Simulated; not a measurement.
# 8 CH4 in a periodic box: molecular dynamics, part 3 of 3

The plan is to see how the packed molecules move, order and perhaps react. The start is relaxed first. Runs: 300 steps of 0.5 fs under a Langevin thermostat at 350 K; 400 steps of 0.5 fs at constant energy, with velocities drawn for 350 K. The molecules were packed at random to 0.529 g/cm³.

DFT PBE+D3(BJ), plane waves, PAW, scalar-relativistic, no spin polarisation.

## 8. Run 2

400 steps of 0.5 fs at constant energy, with velocities drawn for 350 K, starting from the last frame of an earlier run, with new velocities.

Contents of input.yaml:

```yaml
accuracy: low
crystal:
  lattice:
    - [7.387659, 0.0, 0.0]
    - [0.0, 7.387659, 0.0]
    - [0.0, 0.0, 7.387659]
  atoms:
    - { symbol: C, position: [-0.0320371, 0.94749148, 0.52212144] }
    - { symbol: H, position: [0.04005634, 0.91199302, 0.64000487] }
    - { symbol: H, position: [-0.17849784, 0.94937647, 0.53982358] }
    - { symbol: H, position: [0.00766215, 0.82388647, 0.43279694] }
    - { symbol: H, position: [0.02990645, 1.06405288, 0.46389915] }
    - { symbol: C, position: [0.6664449, 0.35466198, 0.91965755] }
    - { symbol: H, position: [0.67417586, 0.21634627, 0.9820942] }
    - { symbol: H, position: [0.57797663, 0.43000434, 1.02357897] }
    - { symbol: H, position: [0.60310658, 0.3387342, 0.78582393] }
    - { symbol: H, position: [0.80387486, 0.39841761, 0.91899177] }
    - { symbol: C, position: [0.82411022, 0.3519122, 0.44035934] }
    - { symbol: H, position: [0.89660697, 0.31469377, 0.56249537] }
    - { symbol: H, position: [0.92472929, 0.37556917, 0.34491609] }
    - { symbol: H, position: [0.72676894, 0.4688774, 0.43230097] }
    - { symbol: H, position: [0.74173163, 0.23486646, 0.38473911] }
    - { symbol: C, position: [0.29266414, 0.38139553, 0.56690879] }
    - { symbol: H, position: [0.2592477, 0.26203289, 0.48587183] }
    - { symbol: H, position: [0.4305432, 0.42835462, 0.53485233] }
    - { symbol: H, position: [0.28802867, 0.3479687, 0.72251781] }
    - { symbol: H, position: [0.19152666, 0.48243419, 0.55025718] }
    - { symbol: C, position: [0.75749101, 0.83826152, 0.09543395] }
    - { symbol: H, position: [0.73531542, 0.94723085, 0.21088846] }
    - { symbol: H, position: [0.72737015, 0.69921843, 0.15375034] }
    - { symbol: H, position: [0.896116, 0.84271747, 0.04644794] }
    - { symbol: H, position: [0.66157584, 0.88749947, -0.01652418] }
    - { symbol: C, position: [0.21653367, 0.58813753, 0.07474637] }
    - { symbol: H, position: [0.08338235, 0.56844491, 0.13728717] }
    - { symbol: H, position: [0.26512285, 0.70153629, 0.15425627] }
    - { symbol: H, position: [0.22487924, 0.64057525, -0.07120071] }
    - { symbol: H, position: [0.30773167, 0.4811909, 0.12023518] }
    - { symbol: C, position: [0.46503718, 0.8787588, 0.70734736] }
    - { symbol: H, position: [0.48367537, 1.00800805, 0.77900497] }
    - { symbol: H, position: [0.5868458, 0.80155499, 0.69794607] }
    - { symbol: H, position: [0.44036114, 0.89788178, 0.5591708] }
    - { symbol: H, position: [0.35194215, 0.7989878, 0.75193358] }
    - { symbol: C, position: [0.18703276, 0.08259037, 0.9966201] }
    - { symbol: H, position: [0.04866648, 0.13126705, 0.97882747] }
    - { symbol: H, position: [0.20630341, 0.06810562, 1.14368957] }
    - { symbol: H, position: [0.29716488, 0.17078021, 0.94175918] }
    - { symbol: H, position: [0.1997371, -0.04153811, 0.92392555] }
basis:
  ecutwfc: 420.0
kpoints:
  mp_grid: { grid: [1, 1, 1] }
hamiltonian:
  xc: pbe
  dispersion: d3bj
scf:
  occupations: { method: fermi_dirac, width: 0.02 }
  lower_state_search: "off"
md:
  timestep: 0.5
  n_steps: 400
  ensemble: nve
  temperature: 350.0
  initial_velocities: maxwell_boltzmann
  seed: 481713
```

Run with:

```
dft run input.yaml --threads 1 --pin off --max-ram 3072MiB --backend cpu --events-out ev --progress --plain --runs-dir out
```

What it wrote, shortened:

```text
Warning: md: disabling space-group detection — thermal motion breaks the input geometry's symmetry, so no spatial operation reduces the k-mesh or symmetrises the density; time reversal is kept, so that k and −k are solved as one point where they differ and the mesh holds both, and exact [...]
Warning: RAYON_NUM_THREADS=1 ignored (pool sized by the plan → 1); use --threads N
[...]
Pseudopotentials: kind: paw
Pseudopotential: C, paw, valence charge 4, recommended cutoff 420 eV (normal), C.paw
Pseudopotential: H, paw, valence charge 1, recommended cutoff 420 eV (normal), H.paw
Functional definition: PBE
[...]
md step     4: t =     2.00 fs  T =   356.8 K  F+E_penalty+E_count = -2525.10832078 eV  E_kin = 1.798786 eV  conserved = -2523.30953488 eV  (7 SCF iters)
[...]
md step     6: t =     3.00 fs  T =   402.2 K  F+E_penalty+E_count = -2525.34003012 eV  E_kin = 2.027360 eV  conserved = -2523.31266972 eV  (3 SCF iters)
md step     7: t =     3.50 fs  T =   421.4 K  F+E_penalty+E_count = -2525.43858674 eV  E_kin = 2.124581 eV  conserved = -2523.31400600 eV  (4 SCF iters)
md step     8: t =     4.00 fs  T =   433.1 K  F+E_penalty+E_count = -2525.49805434 eV  E_kin = 2.183227 eV  conserved = -2523.31482752 eV  (4 SCF iters)
```

## 9. More of the same log: dynamics from the last frame of the run before

Output, continued, shortened:

```text
md step     9: t =     4.50 fs  T =   435.0 K  F+E_penalty+E_count = -2525.50764859 eV  E_kin = 2.192668 eV  conserved = -2523.31498075 eV  (3 SCF iters)
[...]
md step    23: t =    11.50 fs  T =   310.7 K  F+E_penalty+E_count = -2524.87448775 eV  E_kin = 1.566106 eV  conserved = -2523.30838202 eV  (4 SCF iters)
[...]
  atom   4  H      0.28866261    -0.50174489     1.58922582
  atom   5  H      0.14098081     0.97061158     0.60509747
  atom   6  C     -1.08873837     1.21867371     0.07709153
  atom   7  H     -0.18648894     1.10026791    -0.08720938
  atom   8  H      0.75697252    -0.16337113    -0.56086949
[...]
--- MD trajectory: 400 steps, t = 0.0 → 200.0 fs ---
  final state: T = 379.5 K   F+E_penalty+E_count = -2525.22530046 eV   E_kin = 1.913044 eV
  conserved energy: peak-to-peak 1.153e-2 eV (2.883e-4 eV/atom) over 200.0 fs
```

Run time: 3.7 min. Hardware: 1 thread of AMD EPYC 9B45 (Zen 5), shared host; peak memory 0.49 GiB.

## 10. Frames and traces

One step in 29; energies are changes from step 0; msd is the mean square displacement from the start, the centre of mass held:

```csv
time (fs),T (K),potential energy change (meV/atom),total energy change (meV/atom),msd H (Å²),msd C (Å²)
0.0,350,0.0,0.00,0.000,0.000
14.5,382,-4.2,-0.10,0.086,0.009
29.0,393,-5.4,-0.06,0.213,0.042
43.5,422,-9.1,-0.09,0.424,0.102
58.0,394,-5.6,-0.04,0.707,0.186
72.5,436,-11.0,-0.16,0.992,0.294
87.0,320,3.8,0.03,1.303,0.411
101.5,308,5.3,-0.05,1.552,0.506
116.0,347,0.2,-0.11,1.679,0.600
130.5,320,3.8,0.00,1.837,0.655
145.0,382,-4.2,-0.12,1.952,0.740
159.5,378,-3.6,-0.06,2.124,0.791
174.0,402,-6.7,-0.11,2.242,0.851
188.5,359,-1.3,-0.07,2.377,0.873
200.0,379,-3.8,-0.07,2.445,0.885
```

time (fs), T (K) and a bar:
```
      0.0        350 ############
      8.5        403 #########################
     17.5        400 ########################
     26.0        354 #############
     35.0        344 ##########
     43.5        422 ##############################
     52.0        371 #################
     61.0        409 ###########################
     69.5        381 ####################
     78.5        375 ##################
     87.0        320 ####
     95.5        415 ############################
    104.5        320 ####
    113.0        323 #####
    121.5        407 ##########################
    130.5        320 ####
    139.0        418 #############################
    148.0        398 ########################
    156.5        341 #########
    165.0        359 ##############
    174.0        402 #########################
    182.5        304 
    191.5        345 ##########
    200.0        379 ###################
```

Pair distribution over the second half of the run:

```csv
r (Å),g H–H,g C–H,g C–C
0.68,0.00,0.00,0.00
0.84,0.00,0.00,0.00
1.00,0.00,8.32,0.00
1.16,0.00,12.49,0.00
1.32,0.00,0.02,0.00
1.48,0.01,0.00,0.00
1.64,1.38,0.00,0.00
1.80,4.07,0.00,0.00
1.96,0.90,0.00,0.00
2.12,0.33,0.00,0.00
2.28,0.48,0.03,0.00
2.44,0.59,0.06,0.00
2.60,0.77,0.27,0.00
2.76,0.85,0.63,0.00
2.92,0.87,0.89,0.01
3.08,0.89,1.19,0.26
3.24,0.91,1.20,0.51
3.40,0.98,1.22,1.10
3.56,1.05,1.11,1.93
```

First peaks of g(r) (not always the tallest), and, where a minimum follows, the mean number of second-named atoms round a first-named one up to the next minimum:

```csv
pair,peak (Å),height,minimum (Å),neighbours
H–H,1.80,4.1,2.04,3.2
C–H,1.08,18.0,1.40,4.0
```

Maxima of the velocity power spectrum (cm⁻¹, relative height; resolution about 330 cm⁻¹): 1290 (70), 3040 (61).

## 11. Positions and forces

Positions (Å) and forces (eV/Å):

```xyz
40
Lattice="7.388 0.000 0.000 0.000 7.388 0.000 0.000 0.000 7.388" Properties=species:S:1:pos:R:3:forces:R:3 pbc="T T T" time_fs=100.0 T=374 dE=-0.1285
C     0.195    6.533    4.319    0.084   -2.108    0.568
H     0.701    6.765    5.271   -0.099    0.226   -0.384
H    -0.424    7.338    3.946    0.020    0.275   -0.261
H    -0.440    5.628    4.526    0.125    0.876    0.026
H     0.919    6.082    3.611   -0.112    0.876   -0.001
C     5.031    2.436    6.147   -0.438    0.520    1.430
H     4.960    2.870    7.211   -0.114   -0.441   -1.431
H     4.477    1.473    6.133    0.095    0.640   -0.188
H     6.079    2.212    6.003    0.483   -0.090   -0.260
H     4.684    3.181    5.390    0.257   -0.646    0.708
C     6.413    3.410    2.743   -1.427   -1.395    0.286
H     6.643    3.448    3.807   -0.147    0.801    0.188
H     6.523    4.306    2.129   -0.478   -0.146    0.668
H     5.435    2.816    2.653    0.962    1.172   -0.167
H     7.157    2.743    2.401    0.980   -1.025   -0.706
C     2.224    3.225    4.077   -1.715    0.557   -0.600
H     1.781    2.440    3.461    0.403   -0.428   -0.166
H     3.223    3.004    4.406    0.163   -0.163    0.134
H     1.472    3.314    4.896    0.808    0.253   -0.148
H     2.185    4.133    3.424    0.177   -0.457    0.680
C     4.937    5.745    1.242    0.226   -0.593    2.234
H     4.924    5.552    2.375   -0.537    0.303   -1.531
H     4.542    4.872    0.721    0.340   -0.129   -0.068
H     5.995    5.952    1.093    0.123    0.024   -0.730
H     4.330    6.588    0.991   -0.413    0.865   -0.135
C     1.345    4.274    0.661   -0.005    1.149    1.605
H     0.495    3.883    0.080    0.594   -0.112   -0.051
H     0.888    4.819    1.531    0.222    0.041   -0.849
H     1.999    5.005    0.146   -0.361   -0.564   -0.104
H     1.948    3.554    1.239   -0.148   -0.237   -0.892
C     3.788    6.207    4.910    0.673    0.718   -0.964
H     3.708    6.980    5.686    0.189   -0.615    0.131
H     4.781    5.783    4.706    0.102    0.567    0.434
H     3.448    6.672    3.984    0.062    0.271   -0.258
H     3.172    5.356    4.991   -1.099   -0.837    0.850
C     1.036    0.860    7.833    1.051   -1.514    0.125
H     0.156    0.931    8.459    0.062   -0.283    0.793
H     1.956    1.323    8.222   -0.428   -0.041    0.325
H     0.743    1.417    6.989   -0.094    0.607   -1.584
H     1.299   -0.202    7.546   -0.587    1.083    0.291
40
Lattice="7.388 0.000 0.000 0.000 7.388 0.000 0.000 0.000 7.388" Properties=species:S:1:pos:R:3:forces:R:3 pbc="T T T" time_fs=200.0 T=379 dE=-0.1516
C     0.584    6.635    4.557   -0.725    1.194   -2.732
H     1.160    7.624    4.330   -0.961   -1.848    0.159
H    -0.521    6.773    4.352    1.153    0.217    0.114
H     0.682    6.416    5.574    0.289   -0.502    1.589
H     0.877    5.756    3.910    0.141    0.971    0.605
C     5.601    2.145    6.549   -1.089    1.219    0.077
H     5.474    1.114    6.972   -0.186    1.100   -0.087
H     6.454    2.138    5.903    0.757   -0.163   -0.561
H     5.782    2.993    7.286   -0.300   -1.341   -0.495
H     4.743    2.508    5.895    0.611   -0.763    0.770
C     6.015    3.170    2.540    1.321   -0.075    1.348
H     6.093    2.261    3.160   -0.062   -0.079   -0.164
H     6.036    4.000    3.329   -0.098   -0.643   -1.474
H     5.111    3.079    1.961   -0.503    0.396   -0.129
H     6.908    3.130    1.861   -0.673    0.506    0.642
C     2.170    2.695    3.825    0.884   -0.924   -2.694
H     1.661    1.914    3.210    0.126    0.494    0.288
H     2.773    2.153    4.542    0.489    0.306    0.253
H     1.449    3.318    4.240   -1.477    1.001    1.219
H     2.711    3.348    3.073    0.056   -0.791    0.932
C     4.158    6.404    1.278    1.206   -0.051   -0.840
H     3.858    5.556    1.807   -0.357   -1.339    1.500
H     4.820    6.006    0.508   -0.152    0.227   -0.443
H     4.725    7.107    1.845    0.413    0.488    0.818
H     3.271    6.854    0.925   -0.773    0.612   -0.825
C     1.540    4.654    0.108   -0.480   -1.561    0.275
H     0.509    4.288   -0.116    0.191    0.836    0.430
H     1.676    5.213    1.063   -0.346   -0.609   -0.660
H     1.889    5.219   -0.734    0.253    0.444   -0.359
H     2.061    3.671    0.082    0.366    0.622    0.389
C     4.135    6.341    5.107   -0.906   -1.746   -0.247
H     3.939    6.936    5.955    0.097    1.040    0.988
H     5.139    5.895    5.147   -0.487   -0.121    0.070
H     3.989    6.891    4.207    0.097    0.658   -0.736
H     3.281    5.604    5.132    1.149    0.102   -0.142
C     0.780    0.624    8.014    0.268    2.138    1.105
H     0.542    0.390    9.065    0.011    0.148   -0.316
H     1.856    0.666    7.868    0.125   -0.508   -0.231
H     0.443    1.641    7.741    0.026   -0.112    0.620
H     0.216    0.046    7.353   -0.453   -1.541   -1.056
```

Reading of run 2. The temperature starts at 350 K and averages 359 K in the second half, where it ranges from 252 to 444 K. The total energy strays from its start by at most 0.21 meV/atom, 0.4 % of the mean kinetic energy, which is good for a step of 0.5 fs. Over the second half H atoms stand 1.4 Å (root mean square) from where they began, and the farthest move is 3.0 Å.

## 12. Results

The summary covers parts 1 to 3.

```
                                    quantity                                    value
                     relaxation of the start                  6 moves, 1.215 eV lower
                               run 1: length                      300 steps of 0.5 fs
     run 1: temperature, first and last step                            341 and 332 K
             run 1: temperature, second half            mean 304 K, from 243 to 389 K
        run 1: potential energy, second half  +28 meV/atom from this run's first step
run 1: mean square displacement, second half                      H 0.891, C 0.098 Å²
                               run 2: length                      400 steps of 0.5 fs
     run 2: temperature, first and last step                            350 and 379 K
             run 2: temperature, second half            mean 359 K, from 252 to 444 K
        run 2: potential energy, second half   -1 meV/atom from this run's first step
   run 2: largest change of the total energy                            0.21 meV/atom
run 2: mean square displacement, second half                        H 2.0, C 0.736 Å²
```

Mean temperatures of the second halves: 304 K, 359 K. In the last run: over the second half H atoms stand 1.4 Å (root mean square) from where they began, and the farthest move is 3.0 Å. 200 fs on 40 atoms is far too short and small for converged averages. The nuclei move classically, without zero-point motion, which matters most for hydrogen. The settings are cheap ones for dynamics (low accuracy level or one k-point).
